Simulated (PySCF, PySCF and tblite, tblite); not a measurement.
# C₇H₁₁N: a path driven as pyramidal inversion, and NMR exchange

How fast is pyramidal inversion in C₇H₁₁N (`C#C[C@@H]1CN[C@@H](C)C1`), and when do the exchanging lines merge?

Computed with tblite 0.8.0 (tight binding) and PySCF 2.14.0 (DFT, with response routines of our own); each step states its level. Atoms count from 0 throughout.

## Step 1: The starting structure

19 atoms, charge 0, multiplicity 1; geometry from: force field or distance geometry start.

Bonds of the start (Å): C0–C1 1.21, C0–H8 1.06, C1–C2 1.47, C2–C3 1.53, C2–C7 1.54, C2–H9 1.10, C3–H10 1.11, C3–H11 1.10, C3–N4 1.47, C5–C6 1.52, C5–C7 1.54, C5–H13 1.10, C6–H14 1.09, C6–H15 1.11, C6–H16 1.09, C7–H17 1.09, C7–H18 1.09, N4–C5 1.48, N4–H12 1.03.

## Step 2: GFN2-xTB relaxation, start minimum

Job settings and geometry (Å):

```
{"job": {"xc": "GFN2-xTB", "basis": "xTB", "kind": "relax"}, "charge": 0, "multiplicity": 1}
C      3.352400    -0.395600    -0.877500
C      2.353100    -0.256700    -0.213000
C      1.162000    -0.101000     0.629600
C      0.337800    -1.385200     0.713900
N     -1.072900    -1.002100     0.576500
C     -1.029100     0.098600    -0.408800
C     -2.317400     0.901000    -0.428800
C      0.184800     0.930400     0.042600
H      4.222800    -0.513300    -1.474000
H      1.445200     0.231400     1.634200
H      0.493000    -1.898500     1.680400
H      0.595500    -2.111200    -0.065800
H     -1.416900    -0.638100     1.471500
H     -0.841200    -0.317500    -1.408800
H     -3.164300     0.274600    -0.722600
H     -2.551200     1.322500     0.571200
H     -2.246000     1.729400    -1.134700
H     -0.112700     1.630100     0.824200
H      0.595400     1.510400    -0.785300
```

On the command line:

```sh
> OMP_NUM_THREADS=1 python ens_run.py task.json out
```

One launch serves the whole session.

Output:

```text
step      E/eV     max force
  0    -638.07876    1.254
  1    -638.12094    1.628
  2    -638.11603    2.025
  3    -638.14909    0.282
  4    -638.15490    0.235
  5    -638.16281    0.282
  6    -638.16480    0.132
  7    -638.16740    0.132
  8    -638.16950    0.216
  9    -638.17118    0.161
 10    -638.17204    0.078
 11    -638.17273    0.068
 12    -638.17344    0.127
 13    -638.17407    0.117
 14    -638.17447    0.065
 15    -638.17475    0.048
 16    -638.17505    0.072
 17    -638.17540    0.077
 18    -638.17577    0.045
 19    -638.17609    0.036
 20    -638.17638    0.053
 21    -638.17663    0.061
 22    -638.17681    0.033
 23    -638.17694    0.024
 24    -638.17705    0.032
 25    -638.17716    0.041
 26    -638.17725    0.026
 27    -638.17730    0.018
 28    -638.17735    0.019
 29    -638.17739    0.027
 30    -638.17742    0.020
 31    -638.17745    0.012
 32    -638.17747    0.012
 33    -638.17750    0.016
 34    -638.17752    0.018
 35    -638.17756    0.013
 36    -638.17758    0.010
 37    -638.17760    0.009
 38    -638.17761    0.011
 39    -638.17763    0.011
 40    -638.17765    0.011
 41    -638.17767    0.013
 42    -638.17770    0.014
 43    -638.17772    0.012
 44    -638.17774    0.010
 45    -638.17776    0.013
 46    -638.17778    0.013
 47    -638.17781    0.013
 48    -638.17785    0.015
 49    -638.17790    0.019
 50    -638.17795    0.016
 51    -638.17798    0.012
 52    -638.17800    0.012
 53    -638.17802    0.013
 54    -638.17804    0.015
 55    -638.17806    0.012
 56    -638.17808    0.009
 57    -638.17809    0.009
 58    -638.17811    0.013
 59    -638.17813    0.019
 60    -638.17816    0.020
 61    -638.17819    0.013
 62    -638.17823    0.015
 63    -638.17827    0.023
 64    -638.17833    0.032
 65    -638.17840    0.023
 66    -638.17845    0.036
 67    -638.17847    0.072
 68    -638.17850    0.017
 69    -638.17853    0.013
 70    -638.17858    0.024
 71    -638.17861    0.020
 72    -638.17865    0.014
 73    -638.17870    0.016
 74    -638.17875    0.023
 75    -638.17881    0.020
 76    -638.17888    0.019
 77    -638.17897    0.020
 78    -638.17910    0.028
 79    -638.17927    0.034
 80    -638.17941    0.028
 81    -638.17952    0.027
 82    -638.17959    0.018
 83    -638.17965    0.017
 84    -638.17969    0.012
 85    -638.17972    0.014
 86    -638.17974    0.015
 87    -638.17975    0.010
 88    -638.17977    0.010
 89    -638.17979    0.009
 90    -638.17980    0.008
 91    -638.17982    0.011
 92    -638.17984    0.010
 93    -638.17986    0.010
 94    -638.17989    0.013
 95    -638.17993    0.015
 96    -638.17999    0.017
 97    -638.18006    0.018
 98    -638.18011    0.014
 99    -638.18015    0.014
100    -638.18017    0.010
101    -638.18019    0.008
102    -638.18020    0.006
103    -638.18021    0.006
104    -638.18021    0.007
105    -638.18022    0.004
106    -638.18022    0.002
```

Relaxing gained 0.101 eV and moved the atoms by 0.17 Å on average (rms).

## Step 3: Relaxed scan, inversion

Job settings and geometry (Å):

```
{"job": {"xc": "GFN2-xTB", "basis": "xTB", "coordinate": [["t", [12, 3, 5, 4], 0.3333333333333333], ["t", [3, 5, 12, 4], 0.3333333333333333], ["t", [5, 12, 3, 4], 0.3333333333333333]], "kind": "drive"}, "charge": 0, "multiplicity": 1}
C      3.428906    -0.381430    -0.697792
C      2.405066    -0.239149    -0.094332
C      1.150386    -0.075578     0.604433
C      0.324734    -1.395091     0.637809
N     -1.069266    -1.015362     0.537407
C     -1.075879     0.102416    -0.399196
C     -2.354563     0.917205    -0.307305
C      0.202709     0.922549    -0.098046
H      4.332302    -0.501812    -1.216759
H      1.361455     0.253529     1.627590
H      0.511529    -1.987000     1.533188
H      0.574314    -1.999723    -0.239896
H     -1.405331    -0.692412     1.441910
H     -0.992268    -0.333822    -1.402775
H     -3.215711     0.278058    -0.484362
H     -2.452579     1.365425     0.680488
H     -2.348171     1.711670    -1.049384
H     -0.032868     1.759157     0.561549
H      0.645431     1.320618    -1.009673
```

Output:

```text
point  coordinate     E/eV
  0    -29.900     -638.12171
  1    -20.500     -637.99662
  2    -10.200     -637.89892
  3      0.300     -637.88296
  4     10.500     -637.93849
  5     20.300     -638.03245
  6     29.200     -638.11382
  7     36.900     -638.12090
```

Hardware: 1 thread of Arm Neoverse V2, shared host.

The highest point is number 3, 5.5 kcal/mol above the first.

## Step 4: Nudged elastic band, leg 1

The job, as its differences from that of step 3:

```diff
@@ -1,2 +1,2 @@
-{"job": {"xc": "GFN2-xTB", "basis": "xTB", "coordinate": [["t", [12, 3, 5, 4], 0.3333333333333333], ["t", [3, 5, 12, 4], 0.3333333333333333], ["t", [5, 12, 3, 4], 0.3333333333333333]], "kind": "drive"}, "charge": 0, "multiplicity": 1}
+{"job": {"xc": "GFN2-xTB", "basis": "xTB", "kind": "neb"}, "charge": 0, "multiplicity": 1}
 C      3.428906    -0.381430    -0.697792
```

Output:

```text
image   E - E0 / eV
  0       0.0000
  1       0.0171
  2       0.0803
  3       0.3029
  4       0.1355
  5       0.0565
  6       0.0487
```

The highest point is number 3, 7.0 kcal/mol above the first.

## Step 5: Saddle search, leg 1

Job settings and geometry (Å):

```
{"job": {"xc": "GFN2-xTB", "basis": "xTB", "kind": "saddle"}, "charge": 0, "multiplicity": 1}
C      3.436942    -0.408174    -0.747196
C      2.415696    -0.234667    -0.146984
C      1.170289    -0.032430     0.559953
C      0.357892    -1.350228     0.696410
N     -0.994529    -0.949198     0.492295
C     -1.076463     0.134318    -0.440553
C     -2.341916     0.961369    -0.265096
C      0.221973     0.934951    -0.186108
H      4.335940    -0.554528    -1.267127
H      1.398549     0.362191     1.554614
H      0.501262    -1.824175     1.669323
H      0.691624    -2.057390    -0.084494
H     -1.774289    -1.306273     1.000739
H     -1.050212    -0.256206    -1.477021
H     -3.220905     0.344437    -0.439598
H     -2.396309     1.367524     0.742850
H     -2.351816     1.783615    -0.976297
H      0.010240     1.806424     0.433553
H      0.666032     1.278440    -1.119265
```

Output:

```text
step      E/eV     max force
  0    -637.87732   0.0409
  1    -637.88028   0.0586
  2    -637.88192   0.0851
  3    -637.88470   0.0614
  4    -637.88810   0.1011
  5    -637.89209   0.1476
  6    -637.89804   0.0627
  7    -637.90401   0.0664
  8    -637.91096   0.0773
  9    -637.91869   0.0549
 10    -637.92678   0.1034
 11    -637.92230   0.0203
 12    -637.92694   0.0277
 13    -637.93170   0.0277
 14    -637.93649   0.0270
 15    -637.94305   0.0431
 16    -637.94942   0.0296
 17    -637.95635   0.0812
 18    -637.95247   0.0163
 19    -637.95635   0.0287
 20    -637.95976   0.0411
 21    -637.96262   0.0210
 22    -637.96521   0.0576
 23    -637.96390   0.0088
 24    -637.96523   0.0209
 25    -637.96600   0.0303
 26    -637.96620   0.0081
 27    -637.96620   0.0000
lowest wavenumbers (cm-1): -544.1 89.5 100.3 135.4 201.2 226.3
```

Hardware: 1 thread of Arm Neoverse V2, shared host.

Point group C1; 1 imaginary mode, 544i cm⁻¹, carried by H12, N4. Steps downhill from it reached both ends.

## Step 6: Shieldings, start: B3LYP/pcSseg-1

Job settings and geometry (Å):

```
{"job": {"kind": "nmr", "xc": "B3LYP", "basis": "pcSseg-1", "pop": false}, "charge": 0, "multiplicity": 1}
C      3.428906    -0.381430    -0.697792
C      2.405066    -0.239149    -0.094332
C      1.150386    -0.075578     0.604433
C      0.324734    -1.395091     0.637809
N     -1.069266    -1.015362     0.537407
C     -1.075879     0.102416    -0.399196
C     -2.354563     0.917205    -0.307305
C      0.202709     0.922549    -0.098046
H      4.332302    -0.501812    -1.216759
H      1.361455     0.253529     1.627590
H      0.511529    -1.987000     1.533188
H      0.574314    -1.999723    -0.239896
H     -1.405331    -0.692412     1.441910
H     -0.992268    -0.333822    -1.402775
H     -3.215711     0.278058    -0.484362
H     -2.452579     1.365425     0.680488
H     -2.348171     1.711670    -1.049384
H     -0.032868     1.759157     0.561549
H      0.645431     1.320618    -1.009673
```

Output:

```text
coarse grid: 15488 points
cycle   1  E = -327.8708930499  dE =  1.001e+00  |g| = 5.242e-01  |ddm| = 4.072e+00
cycle   2  E = -327.8644969144  dE =  6.396e-03  |g| = 5.594e-01  |ddm| = 1.346e+00
cycle   3  E = -327.9414202029  dE = -7.692e-02  |g| = 8.031e-02  |ddm| = 6.869e-01
cycle   4  E = -327.9425059286  dE = -1.086e-03  |g| = 3.539e-02  |ddm| = 1.096e-01
cycle   5  E = -327.9427427503  dE = -2.368e-04  |g| = 1.519e-02  |ddm| = 4.891e-02
cycle   6  E = -327.9427893646  dE = -4.661e-05  |g| = 6.214e-03  |ddm| = 1.486e-02
cycle   7  E = -327.9427988177  dE = -9.453e-06  |g| = 8.425e-04  |ddm| = 5.487e-03
final grid: 148544 points
cycle   8  E = -328.0094015702  dE = -5.435e-05  |g| = 6.635e-03  |ddm| = 4.373e-02
cycle   9  E = -328.0093962838  dE =  5.286e-06  |g| = 8.109e-03  |ddm| = 1.405e-02
cycle  10  E = -328.0094128676  dE = -1.658e-05  |g| = 6.848e-04  |ddm| = 8.293e-03
cycle  11  E = -328.0094129470  dE = -7.946e-08  |g| = 3.794e-04  |ddm| = 9.320e-04
cycle  12  E = -328.0094129748  dE = -2.779e-08  |g| = 1.807e-04  |ddm| = 3.685e-04
cycle  13  E = -328.0094129828  dE = -7.990e-09  |g| = 2.442e-05  |ddm| = 1.536e-04
cycle  14  E = -328.0094129830  dE = -1.313e-10  |g| = 5.961e-06  |ddm| = 2.663e-05
converged SCF energy = -328.0094129830

GIAO shielding tensors (ppm)
atom      isotropic    diamagn.    paramagn.     s11        s22        s33       span
  0 C      109.731     257.379    -147.648     40.539     44.182    244.471    203.932
  1 C       89.777     259.610    -169.833    -18.365    -10.869    298.566    316.930
  2 C      147.345     248.992    -101.646    117.030    156.873    168.134     51.104
  3 C      118.525     245.533    -127.008     74.679    127.182    153.714     79.035
  4 N      173.829     321.420    -147.591    128.818    185.949    206.719     77.901
  5 C      119.223     246.271    -127.047     80.952    122.916    153.801     72.848
  6 C      159.153     244.784     -85.631    141.256    153.069    183.135     41.879
  7 C      131.786     249.701    -117.915     97.081    134.926    163.351     66.270
  8 H       30.370      34.345      -3.975     25.329     25.381     40.399     15.070
  9 H       29.192      29.426      -0.234     25.146     27.637     34.792      9.646
 10 H       28.360      29.387      -1.027     23.954     27.577     33.551      9.597
 11 H       28.840      30.080      -1.239     23.351     29.101     34.069     10.718
 12 H       31.401      34.533      -3.132     24.097     31.341     38.766     14.669
 13 H       28.635      31.925      -3.289     25.663     26.660     33.584      7.921
 14 H       30.136      28.000       2.136     25.735     27.577     37.094     11.359
 15 H       31.302      30.282       1.019     27.778     29.754     36.373      8.596
 16 H       30.429      28.694       1.735     26.099     28.189     36.999     10.900
 17 H       30.372      32.788      -2.416     25.699     30.381     35.035      9.337
 18 H       29.767      31.860      -2.094     25.373     29.459     34.468      9.095
```

It took 28 s on 1 thread of Arm Neoverse V2, shared host; peak memory 0.86 GiB.

This run: HOMO -6.42 eV, LUMO 0.65 eV; dipole 1.23 D.

## Step 7: Shieldings, saddle of leg 1: B3LYP/pcSseg-1

Job settings and geometry (Å):

```
{"job": {"kind": "nmr", "xc": "B3LYP", "basis": "pcSseg-1", "pop": false}, "charge": 0, "multiplicity": 1}
C      3.563443    -0.121300    -0.134492
C      2.393071    -0.050567     0.105461
C      0.974324     0.022028     0.371758
C      0.316085    -1.359182     0.537726
N     -1.032057    -1.126272     0.114203
C     -1.251497     0.120327    -0.561550
C     -2.094013     1.097165     0.273200
C      0.175569     0.634579    -0.790497
H      4.591321    -0.177073    -0.335716
H      0.812100     0.613816     1.278795
H      0.369635    -1.712330     1.575010
H      0.832325    -2.101027    -0.098291
H     -1.768110    -1.778766     0.288196
H     -1.766987    -0.036690    -1.522934
H     -3.066461     0.659329     0.487042
H     -1.600723     1.313853     1.217336
H     -2.245486     2.027627    -0.268627
H      0.231341     1.721258    -0.801716
H      0.566120     0.253225    -1.734902
```

Output:

```text
coarse grid: 15488 points
cycle   1  E = -327.8623068073  dE =  1.057e+00  |g| = 5.384e-01  |ddm| = 4.098e+00
cycle   2  E = -327.8457749929  dE =  1.653e-02  |g| = 6.102e-01  |ddm| = 1.275e+00
cycle   3  E = -327.9356841772  dE = -8.991e-02  |g| = 7.837e-02  |ddm| = 6.750e-01
cycle   4  E = -327.9368080252  dE = -1.124e-03  |g| = 2.977e-02  |ddm| = 1.117e-01
cycle   5  E = -327.9370050134  dE = -1.970e-04  |g| = 5.953e-03  |ddm| = 3.496e-02
cycle   6  E = -327.9370113576  dE = -6.344e-06  |g| = 2.671e-03  |ddm| = 7.070e-03
final grid: 148544 points
cycle   7  E = -328.0036930937  dE = -4.471e-05  |g| = 8.487e-03  |ddm| = 4.176e-02
cycle   8  E = -328.0036690744  dE =  2.402e-05  |g| = 1.314e-02  |ddm| = 1.799e-02
cycle   9  E = -328.0037086731  dE = -3.960e-05  |g| = 3.001e-03  |ddm| = 1.135e-02
cycle  10  E = -328.0037109302  dE = -2.257e-06  |g| = 3.609e-04  |ddm| = 2.476e-03
cycle  11  E = -328.0037109586  dE = -2.836e-08  |g| = 1.186e-04  |ddm| = 5.098e-04
cycle  12  E = -328.0037109618  dE = -3.163e-09  |g| = 3.504e-05  |ddm| = 1.415e-04
cycle  13  E = -328.0037109620  dE = -2.590e-10  |g| = 9.510e-06  |ddm| = 4.579e-05
converged SCF energy = -328.0037109620

GIAO shielding tensors (ppm)
atom      isotropic    diamagn.    paramagn.     s11        s22        s33       span
  0 C      109.192     257.382    -148.190     37.943     40.407    249.225    211.282
  1 C       91.646     255.560    -163.914    -13.523    -10.298    298.758    312.281
  2 C      151.750     247.025     -95.274    129.950    158.446    166.855     36.904
  3 C      123.198     242.354    -119.156     95.017    120.568    154.010     58.992
  4 N      220.026     324.524    -104.497    135.586    231.941    292.553    156.967
  5 C      124.326     242.994    -118.668    103.720    117.807    151.451     47.731
  6 C      152.069     245.945     -93.875    130.289    144.684    181.236     50.947
  7 C      136.386     246.964    -110.578    111.407    138.079    159.671     48.264
  8 H       30.461      34.153      -3.692     25.299     25.357     40.728     15.429
  9 H       28.802      29.093      -0.291     23.919     28.564     33.923     10.004
 10 H       27.974      28.543      -0.569     23.841     26.855     33.225      9.384
 11 H       28.238      29.127      -0.890     22.904     27.248     34.562     11.658
 12 H       31.925      33.591      -1.667     22.167     30.532     43.074     20.908
 13 H       28.054      30.093      -2.039     23.923     26.378     33.861      9.938
 14 H       30.901      29.229       1.672     27.079     28.804     36.821      9.742
 15 H       30.992      30.491       0.500     27.312     30.828     34.835      7.523
 16 H       31.016      29.187       1.829     26.536     28.505     38.008     11.472
 17 H       30.056      31.011      -0.955     26.246     29.127     34.795      8.549
 18 H       29.692      30.925      -1.233     25.133     29.106     34.837      9.704
```

It took 35 s on 1 thread of Arm Neoverse V2, shared host; peak memory 0.88 GiB.

This run: HOMO -5.53 eV, LUMO 0.86 eV; dipole 0.94 D.

Orbitals, density, ELF and potential are computed afterwards from the orbital file.

Frontier orbitals at B3LYP/pcSseg-1, with the share of their density that lies nearest to each atom:

```
orbital  energy (eV)                                                  lies on
   HOMO        -5.53                         N4 60 %; H11, H12 about 8 % each
   LUMO         0.86  H9 16 %; C0, C1 about 9 % each; H10, H15 about 9 % each
```

ELF in a plane through or near 8 of the atoms.

Values, 10 rows by 14 columns:
```
0.00 0.00 0.00 0.00 0.00 0.00 0.00 0.00 0.00 0.00 0.00 0.00 0.00 0.00
0.00 0.00 0.00 0.00 0.00 0.00 0.00 0.00 0.00 0.00 0.00 0.00 0.00 0.00
0.00 0.00 0.00 0.02 0.06 0.00 0.27 0.97 0.00 0.67 0.19 0.00 0.00 0.00
0.00 0.00 0.54 0.43 0.64 0.14 0.28 0.98 0.04 1.00 0.95 0.00 0.00 0.00
0.00 0.01 0.99 0.66 0.82 0.77 0.73 0.40 0.56 0.18 0.54 0.03 0.00 0.00
0.00 0.00 0.30 0.62 0.84 0.80 0.41 0.05 0.33 0.65 1.00 0.24 0.00 0.00
0.00 0.00 0.01 0.31 0.32 0.07 0.24 0.74 0.80 0.02 0.75 0.01 0.00 0.00
0.00 0.00 0.00 0.00 0.00 0.11 0.78 0.21 0.76 0.13 0.00 0.00 0.00 0.00
0.00 0.00 0.00 0.00 0.00 0.01 0.13 0.01 0.06 0.00 0.00 0.00 0.00 0.00
0.00 0.00 0.00 0.00 0.00 0.00 0.00 0.00 0.00 0.00 0.00 0.00 0.00 0.00
```
The map spans 14.3 Å across and 9.3 Å up, centred on the molecule. Atoms in the plane (x, y in Å): C0 (-3.5, 0.6), C1 (-2.4, 0.3), C2 (-0.9, 0.1), C3 (-0.6, -1.4), C6 (2.3, 0.6), H8 (-4.5, 0.8), H14 (3.1, -0.1), H16 (2.6, 1.6).

log10 of the density (e/Å³) in the same plane.

Ten even steps from ' ' (-4.0) to '@' (1.8):
```
                                                        
                                                        
                        ........    ..                  
            ........  ..::----::..::::::..              
        ....::::::::::::--====--::------::..            
      ..::----====------==++++======++++==::..          
    ..::====++++++======++****++==++****++--..          
    ..--++**********++++******++++**##**++--::..        
    ::==++**##%%####**********++**####**++==::..        
    ..--++**######@@####%%********######**==--..        
    ..::==++++********####**++************==--..        
      ..----==++++++++**##********++++++++==::..        
      ..::----======++**####**##**++======--..          
          ..::::----++**####******++==::::..            
            ....::--==++****++++++++--::..              
                ..::--==++==========::..                
                  ..::--------::--::..                  
                    ..::::::::......                    
                                                        
                                                        
```
The map spans 14.3 Å across and 9.3 Å up, centred on the molecule. Atoms in the plane (x, y in Å): C0 (-3.5, 0.6), C1 (-2.4, 0.3), C2 (-0.9, 0.1), C3 (-0.6, -1.4), C6 (2.3, 0.6), H8 (-4.5, 0.8), H14 (3.1, -0.1), H16 (2.6, 1.6).

On the surface of density 0.002 e/bohr³ the electrostatic potential runs from -0.86 V near C0 to 1.29 V near H12.

(Continued in part 2 of 2.)
